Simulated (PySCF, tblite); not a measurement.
# C₂H₅P: metal-cation adducts, NMR shifts, part 3 of 4

tblite 0.8.0 and PySCF 2.14.0. Atoms count from 0. The steps go on from the part before.

### Step 20. Harmonic vibrations (C₂H₅KP+): PBE0-D3(BJ)/def2-SVP

Job settings and geometry (Å):

```
{"job": {"xc": "PBE0", "basis": "def2-SVP", "d3": "d3bj", "grid": 2, "kind": "hessian"}, "charge": 1, "multiplicity": 1}
C      1.277209     0.935925    -0.312527
C      0.568699    -0.183434    -0.472828
P     -0.695321    -0.792973     0.680448
H      2.061190     1.207782    -1.025289
H      1.105465     1.627478     0.518573
H      0.773315    -0.843338    -1.324793
H     -1.869415    -0.732608    -0.121823
H     -0.944878     0.380205     1.443014
K      0.044077    -3.548907     2.325854
```

The log of the run:

```text
coarse grid: 9312 points
cycle   1  E = -1019.6122643270  dE =  2.167e-01  |g| = 2.219e-01  |ddm| = 2.880e+00
cycle   2  E = -1019.6100312648  dE =  2.233e-03  |g| = 2.463e-01  |ddm| = 5.531e-01
cycle   3  E = -1019.6279410138  dE = -1.791e-02  |g| = 2.911e-02  |ddm| = 2.847e-01
cycle   4  E = -1019.6280253473  dE = -8.433e-05  |g| = 2.480e-02  |ddm| = 4.912e-02
cycle   5  E = -1019.6281894481  dE = -1.641e-04  |g| = 3.250e-03  |ddm| = 2.357e-02
cycle   6  E = -1019.6281926577  dE = -3.210e-06  |g| = 4.507e-04  |ddm| = 4.943e-03
final grid: 73880 points
cycle   7  E = -1019.6696428178  dE = -8.610e-06  |g| = 4.899e-03  |ddm| = 1.844e-02
cycle   8  E = -1019.6696403761  dE =  2.442e-06  |g| = 5.656e-03  |ddm| = 1.086e-02
cycle   9  E = -1019.6696498148  dE = -9.439e-06  |g| = 1.834e-04  |ddm| = 6.201e-03
cycle  10  E = -1019.6696498249  dE = -1.011e-08  |g| = 6.935e-05  |ddm| = 3.260e-04
cycle  11  E = -1019.6696498259  dE = -9.661e-10  |g| = 3.692e-05  |ddm| = 9.079e-05
cycle  12  E = -1019.6696498263  dE = -3.615e-10  |g| = 8.065e-06  |ddm| = 3.988e-05
cycle  13  E = -1019.6696498263  dE = -1.842e-11  |g| = 7.983e-07  |ddm| = 1.181e-05
converged SCF energy = -1019.6696498263

mode    cm-1
  1      35.7
  2      92.4
  3     134.6
  4     233.0
  5     344.4
  6     526.0
  7     684.3
  8     829.8
  9     852.8
 10     988.0
 11    1006.9
 12    1039.7
 13    1074.2
 14    1277.9
 15    1411.3
 16    1694.1
 17    2435.4
 18    2460.8
 19    3162.5
 20    3183.3
 21    3267.1
ZPE 159.906  H(298)-E 179.741  G(298)-E 77.389 kJ/mol  S 343.29 J/(mol K)
```

Run time: 1.9 min. Hardware: 1 thread of Intel Xeon Platinum 8259CL at 2.50GHz, shared host; peak memory 1.5 GiB.

Zero-point energy 159.91 kJ/mol (xTB gave 154.75).

### Step 21. Single point (C2H5KP+): wB97X-D3(BJ)/def2-TZVP

Geometry: PBE0-D3(BJ)/def2-SVP.

Settings changed since step 20:

```diff
@@ -1,2 +1,2 @@
-{"job": {"xc": "PBE0", "basis": "def2-SVP", "d3": "d3bj", "grid": 2, "kind": "hessian"}, "charge": 1, "multiplicity": 1}
+{"job": {"kind": "sp", "xc": "wB97X", "basis": "def2-TZVP", "d3": "d3bj", "grid": 2}, "charge": 1, "multiplicity": 1}
 C      1.277209     0.935925    -0.312527
```

The log of the run:

```text
coarse grid: 9312 points
cycle   1  E = -1020.3963396064  dE =  2.670e-01  |g| = 2.153e-01  |ddm| = 2.111e+00
cycle   2  E = -1020.4121511672  dE = -1.581e-02  |g| = 1.112e-01  |ddm| = 3.292e-01
cycle   3  E = -1020.4150280611  dE = -2.877e-03  |g| = 4.270e-02  |ddm| = 1.051e-01
cycle   4  E = -1020.4156166831  dE = -5.886e-04  |g| = 1.458e-02  |ddm| = 5.012e-02
cycle   5  E = -1020.4156791352  dE = -6.245e-05  |g| = 3.414e-03  |ddm| = 1.522e-02
cycle   6  E = -1020.4156850662  dE = -5.931e-06  |g| = 1.206e-03  |ddm| = 5.509e-03
final grid: 73880 points
cycle   7  E = -1020.4085290409  dE = -1.939e-05  |g| = 2.331e-03  |ddm| = 2.035e-02
cycle   8  E = -1020.4085298951  dE = -8.542e-07  |g| = 1.687e-03  |ddm| = 3.093e-03
cycle   9  E = -1020.4085305594  dE = -6.643e-07  |g| = 1.655e-04  |ddm| = 1.083e-03
cycle  10  E = -1020.4085305724  dE = -1.299e-08  |g| = 1.219e-04  |ddm| = 3.444e-04
cycle  11  E = -1020.4085305765  dE = -4.121e-09  |g| = 2.300e-05  |ddm| = 9.831e-05
converged SCF energy = -1020.4085305765
```

It took 6.8 s on 1 thread of Intel Xeon Platinum 8259CL at 2.50GHz, shared host; peak memory 0.71 GiB.

### Step 22. Geometry optimisation with GFN2-xTB

This step treats C2H5NaP+, `C=CP.[Na+]`.

Job settings and geometry (Å):

```
{"job": {"kind": "relax", "xc": "GFN2-xTB", "basis": "xTB"}, "charge": 1, "multiplicity": 1}
C      1.256800     0.145400     0.158900
C      0.155300    -0.403100    -0.417100
P     -1.505300    -0.458100     0.298800
H      2.231800     0.051900    -0.300100
H      1.172500     0.741000     1.093600
H      0.282200    -1.007800    -1.317000
H     -2.171700     0.273500    -0.767400
H     -1.392800     0.698400     1.152000
Na     2.153800    -1.710800     1.590200
```

The log of the run:

```text
step      E/eV     max force
  0    -248.40425    1.337
  1    -248.46416    0.830
  2    -248.49548    0.508
  3    -248.50626    0.367
  4    -248.51971    0.421
  5    -248.52983    0.314
  6    -248.53513    0.216
  7    -248.53821    0.196
  8    -248.54121    0.193
  9    -248.54497    0.231
 10    -248.54903    0.227
 11    -248.55245    0.157
 12    -248.55497    0.131
 13    -248.55701    0.151
 14    -248.55892    0.139
 15    -248.56067    0.104
 16    -248.56224    0.109
 17    -248.56382    0.130
 18    -248.56559    0.146
 19    -248.56765    0.173
 20    -248.57013    0.174
 21    -248.57318    0.176
 22    -248.57715    0.234
 23    -248.58363    0.337
 24    -248.59885    0.515
 25    -248.61068    0.676
 26    -248.63288    0.684
 27    -248.68377    0.826
 28    -248.72778    0.751
 29    -248.71335    1.948
 30    -248.79365    1.024
 31    -248.83388    0.472
 32    -248.85935    0.365
 33    -248.87803    0.329
 34    -248.89259    0.321
 35    -248.90282    0.255
 36    -248.91346    0.256
 37    -248.92064    0.254
 38    -248.92654    0.201
 39    -248.93150    0.178
 40    -248.93570    0.128
 41    -248.93843    0.136
 42    -248.94054    0.146
 43    -248.94351    0.138
 44    -248.94868    0.165
 45    -248.95646    0.269
 46    -248.96669    0.365
 47    -248.97724    0.386
 48    -248.98577    0.287
 49    -248.99235    0.224
 50    -248.99678    0.198
 51    -249.00064    0.181
 52    -249.00353    0.201
 53    -249.00714    0.184
 54    -249.01076    0.178
 55    -249.01359    0.159
 56    -249.01552    0.163
 57    -249.01820    0.167
 58    -249.02225    0.186
 59    -249.02742    0.236
 60    -249.03204    0.176
 61    -249.03491    0.138
 62    -249.03646    0.115
 63    -249.03787    0.141
 64    -249.03978    0.148
 65    -249.04175    0.145
 66    -249.04321    0.110
 67    -249.04409    0.082
 68    -249.04481    0.101
 69    -249.04572    0.112
 70    -249.04682    0.146
 71    -249.04767    0.111
 72    -249.04809    0.055
 73    -249.04830    0.049
 74    -249.04854    0.057
 75    -249.04892    0.085
 76    -249.04930    0.074
 77    -249.04950    0.029
 78    -249.04956    0.015
 79    -249.04958    0.015
 80    -249.04961    0.022
 81    -249.04968    0.035
 82    -249.04983    0.053
 83    -249.05017    0.093
 84    -249.05103    0.158
 85    -249.05278    0.266
 86    -249.05484    0.262
 87    -249.06063    0.163
 88    -249.06197    0.176
 89    -249.06160    0.331
 90    -249.06343    0.153
 91    -249.06365    0.074
 92    -249.06393    0.039
 93    -249.06408    0.057
 94    -249.06422    0.023
 95    -249.06431    0.026
 96    -249.06434    0.020
 97    -249.06435    0.007
```

Step by step: (not every step is listed)

| step | energy from step 0 (eV) | largest force (eV/Å) |
| --- | --- | --- |
| 0 | 0.0000 | 1.3370 |
| 1 | -0.0599 | 0.8299 |
| 2 | -0.0912 | 0.5076 |
| 3 | -0.1020 | 0.3668 |
| 4 | -0.1155 | 0.4212 |
| 5 | -0.1256 | 0.3142 |
| 6 | -0.1309 | 0.2158 |
| 7 | -0.1340 | 0.1962 |
| 8 | -0.1370 | 0.1928 |
| 16 | -0.1580 | 0.1090 |
| 24 | -0.1946 | 0.5155 |
| 32 | -0.4551 | 0.3649 |
| 40 | -0.5315 | 0.1284 |
| 48 | -0.5815 | 0.2870 |
| 56 | -0.6113 | 0.1627 |
| 64 | -0.6355 | 0.1480 |
| 72 | -0.6438 | 0.0552 |
| 80 | -0.6454 | 0.0220 |
| 88 | -0.6577 | 0.1762 |
| 92 | -0.6597 | 0.0385 |
| 93 | -0.6598 | 0.0567 |
| 94 | -0.6600 | 0.0227 |
| 95 | -0.6601 | 0.0261 |
| 96 | -0.6601 | 0.0197 |
| 97 | -0.6601 | 0.0069 |

Distances of close pairs at the start and the end, largest changes first:

| bond | before (Å) | after (Å) | change (Å) |
| --- | --- | --- | --- |
| C0–Na8 | 2.510 | 4.938 | +2.428 |
| P2–Na8 | 4.077 | 2.784 | -1.294 |
| P2–H6 | 1.455 | 1.387 | -0.068 |
| P2–H7 | 1.442 | 1.384 | -0.057 |
| C0–C1 | 1.359 | 1.324 | -0.035 |
| C0–H4 | 1.112 | 1.080 | -0.032 |
| C1–H5 | 1.092 | 1.085 | -0.006 |
| C0–H3 | 1.082 | 1.077 | -0.004 |

The final coordinates are the input of the step that follows.

### Step 23. Vibrational analysis with GFN2-xTB

Job settings and geometry (Å):

```
{"job": {"kind": "ir", "xc": "GFN2-xTB", "basis": "xTB"}, "charge": 1, "multiplicity": 1}
C      1.342080     0.848494    -0.264959
C      0.592264    -0.226064    -0.455826
P     -0.711669    -0.750237     0.678075
H      2.110961     1.130714    -0.964773
H      1.218667     1.489278     0.595353
H      0.729848    -0.876424    -1.313655
H     -1.792471    -0.585339    -0.174767
H     -0.910865     0.449760     1.338525
Na    -0.396213    -3.149782     2.053754
```

The log of the run:

```text
mode    cm-1     km/mol
  1      50.2      6.42
  2      80.8      7.88
  3     156.2     18.47
  4     247.1     21.70
  5     346.2      1.29
  6     516.7      5.40
  7     716.9      2.70
  8     805.9      7.24
  9     843.8     28.84
 10     905.8     19.19
 11     987.5     42.15
 12    1007.1      7.19
 13    1107.8     24.94
 14    1219.4      9.20
 15    1376.4      9.27
 16    1643.5      0.85
 17    2339.1     42.52
 18    2370.2     73.00
 19    3006.1      2.23
 20    3078.5      5.13
 21    3121.8      1.38
ZPE 155.077  H(298)-E 174.799  G(298)-E 75.122 kJ/mol  S 334.32 J/(mol K)
```

The strongest bands and the atoms that carry them (share of the mass-weighted mode):

| cm⁻¹ | km/mol | atoms |
| --- | --- | --- |
| 156 | 18.5 | Na8 60 %, P2 31 % |
| 247 | 21.7 | H6 44 %, H7 39 % |
| 844 | 28.8 | H6 47 %, H7 29 %, C1 10 % |
| 906 | 19.2 | H3 58 %, H5 19 %, C0 14 % |
| 988 | 42.1 | H4 50 %, H5 36 % |
| 1108 | 24.9 | H7 48 %, H6 47 % |
| 2339 | 42.5 | H6 88 % |
| 2370 | 73.0 | H7 88 % |

### Step 24. Optimising the geometry at PBE0-D3(BJ)/def2-SVP

This step treats C2H5NaP+, `C=CP.[Na+]`.

Settings changed since step 23:

```diff
@@ -1,2 +1,2 @@
-{"job": {"kind": "ir", "xc": "GFN2-xTB", "basis": "xTB"}, "charge": 1, "multiplicity": 1}
+{"job": {"xc": "PBE0", "basis": "def2-SVP", "d3": "d3bj", "grid": 1, "kind": "geom"}, "charge": 1, "multiplicity": 1}
 C      1.342080     0.848494    -0.264959
```

The log of the run:

```text
step   0  E = -582.10032985  max force = 0.015516
step   1  E = -582.10342781  max force = 0.003270
step   2  E = -582.10365198  max force = 0.001883
step   3  E = -582.10367493  max force = 0.000691
step   4  E = -582.10364286  max force = 0.000927
step   5  E = -582.10366281  max force = 0.000620
step   6  E = -582.10365323  max force = 0.000399
step   7  E = -582.10364921  max force = 0.000124
step   8  E = -582.10364575  max force = 0.000081
step   9  E = -582.10364289  max force = 0.000062
optimisation converged
```

It took 29 s on 1 thread of Intel Xeon Platinum 8259CL at 2.50GHz, shared host.

Along the way:

| step | energy from step 0 (eV) | largest force component (eV/Å) |
| --- | --- | --- |
| 0 | 0.0000 | 0.7979 |
| 1 | -0.0843 | 0.1682 |
| 2 | -0.0904 | 0.0968 |
| 3 | -0.0910 | 0.0355 |
| 4 | -0.0902 | 0.0477 |
| 5 | -0.0907 | 0.0319 |
| 6 | -0.0904 | 0.0205 |
| 7 | -0.0903 | 0.0064 |
| 8 | -0.0902 | 0.0042 |
| 9 | -0.0902 | 0.0032 |

Distances of close pairs at the start and the end, largest changes first:

| bond | before (Å) | after (Å) | change (Å) |
| --- | --- | --- | --- |
| P2–Na8 | 2.784 | 2.835 | +0.051 |
| P2–H7 | 1.384 | 1.420 | +0.036 |
| P2–H6 | 1.387 | 1.422 | +0.035 |
| C0–H3 | 1.077 | 1.094 | +0.017 |
| C0–H4 | 1.080 | 1.095 | +0.015 |
| C1–H5 | 1.085 | 1.097 | +0.011 |
| C0–C1 | 1.324 | 1.334 | +0.010 |
| C1–P2 | 1.806 | 1.812 | +0.007 |

The final coordinates are the input of the step that follows.

| at the end point | value |
| --- | --- |
| point group (found at 0.08 Å tolerance) | C1 |
| rotational constants (GHz, main isotopes) | 10.856, 1.858, 1.698 |

### Step 25. Harmonic vibrations (C₂H₅NaP+): PBE0-D3(BJ)/def2-SVP

Job settings and geometry (Å):

```
{"job": {"xc": "PBE0", "basis": "def2-SVP", "d3": "d3bj", "grid": 2, "kind": "hessian"}, "charge": 1, "multiplicity": 1}
C      1.297199     0.932866    -0.263594
C      0.593571    -0.182164    -0.469013
P     -0.705492    -0.797722     0.634738
H      2.099923     1.218220    -0.949863
H      1.105810     1.606092     0.578141
H      0.816417    -0.826560    -1.327768
H     -1.875656    -0.718990    -0.168889
H     -0.950202     0.333563     1.457064
Na    -0.201342    -3.231658     1.998520
```

The log of the run:

```text
coarse grid: 8520 points
cycle   1  E = -582.0269304355  dE =  2.778e-01  |g| = 2.237e-01  |ddm| = 2.745e+00
cycle   2  E = -582.0239218080  dE =  3.009e-03  |g| = 2.549e-01  |ddm| = 6.128e-01
cycle   3  E = -582.0433384341  dE = -1.942e-02  |g| = 3.191e-02  |ddm| = 3.013e-01
cycle   4  E = -582.0434288111  dE = -9.038e-05  |g| = 2.716e-02  |ddm| = 5.037e-02
cycle   5  E = -582.0436254750  dE = -1.967e-04  |g| = 2.489e-03  |ddm| = 2.469e-02
cycle   6  E = -582.0436273520  dE = -1.877e-06  |g| = 4.051e-04  |ddm| = 3.924e-03
final grid: 72520 points
cycle   7  E = -582.1035915110  dE = -8.862e-06  |g| = 5.061e-03  |ddm| = 1.990e-02
cycle   8  E = -582.1035890598  dE =  2.451e-06  |g| = 5.779e-03  |ddm| = 1.120e-02
cycle   9  E = -582.1035989323  dE = -9.873e-06  |g| = 2.494e-04  |ddm| = 6.391e-03
cycle  10  E = -582.1035989478  dE = -1.549e-08  |g| = 1.198e-04  |ddm| = 3.846e-04
cycle  11  E = -582.1035989513  dE = -3.468e-09  |g| = 3.412e-05  |ddm| = 1.265e-04
cycle  12  E = -582.1035989516  dE = -3.338e-10  |g| = 6.981e-06  |ddm| = 4.281e-05
cycle  13  E = -582.1035989516  dE = -1.319e-11  |g| = 7.489e-07  |ddm| = 1.137e-05
converged SCF energy = -582.1035989516

mode    cm-1
  1      53.1
  2     108.5
  3     198.1
  4     264.5
  5     353.3
  6     529.2
  7     691.0
  8     827.1
  9     851.3
 10     996.5
 11    1003.4
 12    1038.1
 13    1070.2
 14    1277.2
 15    1411.3
 16    1692.8
 17    2446.3
 18    2471.7
 19    3164.2
 20    3188.8
 21    3269.4
ZPE 160.933  H(298)-E 180.158  G(298)-E 81.509 kJ/mol  S 330.87 J/(mol K)
```

Wall time 95 s (1 thread of Intel Xeon Platinum 8259CL at 2.50GHz, shared host); peak memory 1.4 GiB.

Zero-point energy 160.93 kJ/mol (xTB gave 155.08).

### Step 26. Single point (C2H5NaP+): wB97X-D3(BJ)/def2-TZVP

Geometry: PBE0-D3(BJ)/def2-SVP.

Settings changed since step 25:

```diff
@@ -1,2 +1,2 @@
-{"job": {"xc": "PBE0", "basis": "def2-SVP", "d3": "d3bj", "grid": 2, "kind": "hessian"}, "charge": 1, "multiplicity": 1}
+{"job": {"kind": "sp", "xc": "wB97X", "basis": "def2-TZVP", "d3": "d3bj", "grid": 2}, "charge": 1, "multiplicity": 1}
 C      1.297199     0.932866    -0.263594
```

The log of the run:

```text
coarse grid: 8520 points
cycle   1  E = -582.7470772242  dE =  3.336e-01  |g| = 2.402e-01  |ddm| = 2.094e+00
cycle   2  E = -582.7655476518  dE = -1.847e-02  |g| = 1.340e-01  |ddm| = 3.498e-01
cycle   3  E = -582.7695168120  dE = -3.969e-03  |g| = 4.232e-02  |ddm| = 1.156e-01
cycle   4  E = -582.7701144036  dE = -5.976e-04  |g| = 1.792e-02  |ddm| = 5.130e-02
cycle   5  E = -582.7702016041  dE = -8.720e-05  |g| = 3.194e-03  |ddm| = 1.595e-02
cycle   6  E = -582.7702078517  dE = -6.248e-06  |g| = 1.344e-03  |ddm| = 5.637e-03
final grid: 72520 points
cycle   7  E = -582.7704862611  dE = -2.001e-05  |g| = 2.791e-03  |ddm| = 1.955e-02
cycle   8  E = -582.7704872930  dE = -1.032e-06  |g| = 1.931e-03  |ddm| = 2.943e-03
cycle   9  E = -582.7704880814  dE = -7.884e-07  |g| = 1.817e-04  |ddm| = 1.221e-03
cycle  10  E = -582.7704880934  dE = -1.198e-08  |g| = 1.285e-04  |ddm| = 3.050e-04
cycle  11  E = -582.7704880978  dE = -4.373e-09  |g| = 2.492e-05  |ddm| = 1.094e-04
converged SCF energy = -582.7704880978
```

Run time: 6.3 s. Hardware: 1 thread of Intel Xeon Platinum 8259CL at 2.50GHz, shared host; peak memory 0.72 GiB.

### Step 27. Metal-cation adducts: wB97X-D3(BJ)/def2-TZVP

This step combines the energies above: geometries from PBE0-D3(BJ)/def2-SVP, zero-point and thermal terms from PBE0-D3(BJ)/def2-SVP.

Job settings and geometry (Å):

```
{"job": {"kind": "mc", "partners": ["Cu+", "K+", "Na+"], "geom": {"xc": "PBE0", "basis": "def2-SVP", "d3": "d3bj", "grid": 1}, "hess": 1, "level": {"xc": "wB97X", "basis": "def2-TZVP", "d3": "d3bj"}}, "charge": 0, "multiplicity": 1}
C      1.240537     0.151530     0.164132
C      0.166038    -0.411716    -0.394053
P     -1.522700    -0.450444     0.295594
H      2.234291     0.037256    -0.279519
H      1.175694     0.744793     1.082265
H      0.293167    -1.006088    -1.308233
H     -2.172097     0.267662    -0.756440
H     -1.404248     0.689363     1.146929
```

Output (the driver's rows laid out field by field):

```text
metal-cation adducts, wB97X-D3(BJ)/def2-TZVP // PBE0-D3(BJ)/def2-SVP

row 1
  formula                 C2H5CuP
  charge                  1
  multiplicity            1
  smiles                  C=CP.[Cu+]
  kept                    yes
  pieces                  1
  point_group             C1
  partner                 Cu+
  start_atom              2
  bound_to                2 P 2.215
  nearest                 2 P 2.215
  parent_bonds_kept       yes
  electronic              279.35
  enthalpy                275.18
  free_energy             242.14
  partner_charge          0.65

row 2
  formula                 C2H5CuP
  charge                  1
  multiplicity            1
  smiles                  C=CP.[Cu+]
  kept                    yes
  pieces                  1
  point_group             C1
  partner                 Cu+
  start_atom              1
  bound_to                0 C 2.291; 1 C 2.133; 2 P 2.363
  nearest                 1 C 2.133
  parent_bonds_kept       yes
  electronic              231.24
  enthalpy                229.74
  free_energy             196.43
  partner_charge          0.833

row 3
  formula                 C2H5KP
  charge                  1
  multiplicity            1
  smiles                  C=CP.[K+]
  kept                    yes
  pieces                  1
  point_group             C1
  partner                 K+
  start_atom              0
  bound_to                2 P 3.294
  nearest                 2 P 3.294
  parent_bonds_kept       yes
  electronic              72.01
  enthalpy                69.68
  free_energy             42.68

row 4
  formula                 C2H5NaP
  charge                  1
  multiplicity            1
  smiles                  C=CP.[Na+]
  kept                    yes
  pieces                  1
  point_group             C1
  partner                 Na+
  start_atom              0
  bound_to                2 P 2.835
  nearest                 2 P 2.835
  parent_bonds_kept       yes
  electronic              108.1
  enthalpy                105.36
  free_energy             76.62
  partner_charge          0.875
```

Wall time 13 min (1 thread of Intel Xeon Platinum 8259CL at 2.50GHz, shared host).

Some single points behind these values are not shown above.

Energy given off on binding (kJ/mol, gas phase, 298 K for the thermal columns):

| partner | nearest atom | electronic | enthalpy | free energy |
| --- | --- | --- | --- | --- |
| Cu+ at P2 | P2, 2.21 Å | 279.4 | 275.2 | 242.1 |
| Cu+ at C1 | C1, 2.13 Å | 231.2 | 229.7 | 196.4 |
| K+ | P2, 3.29 Å | 72.0 | 69.7 | 42.7 |
| Na+ | P2, 2.83 Å | 108.1 | 105.4 | 76.6 |

(Continued in part 4 of 4.)
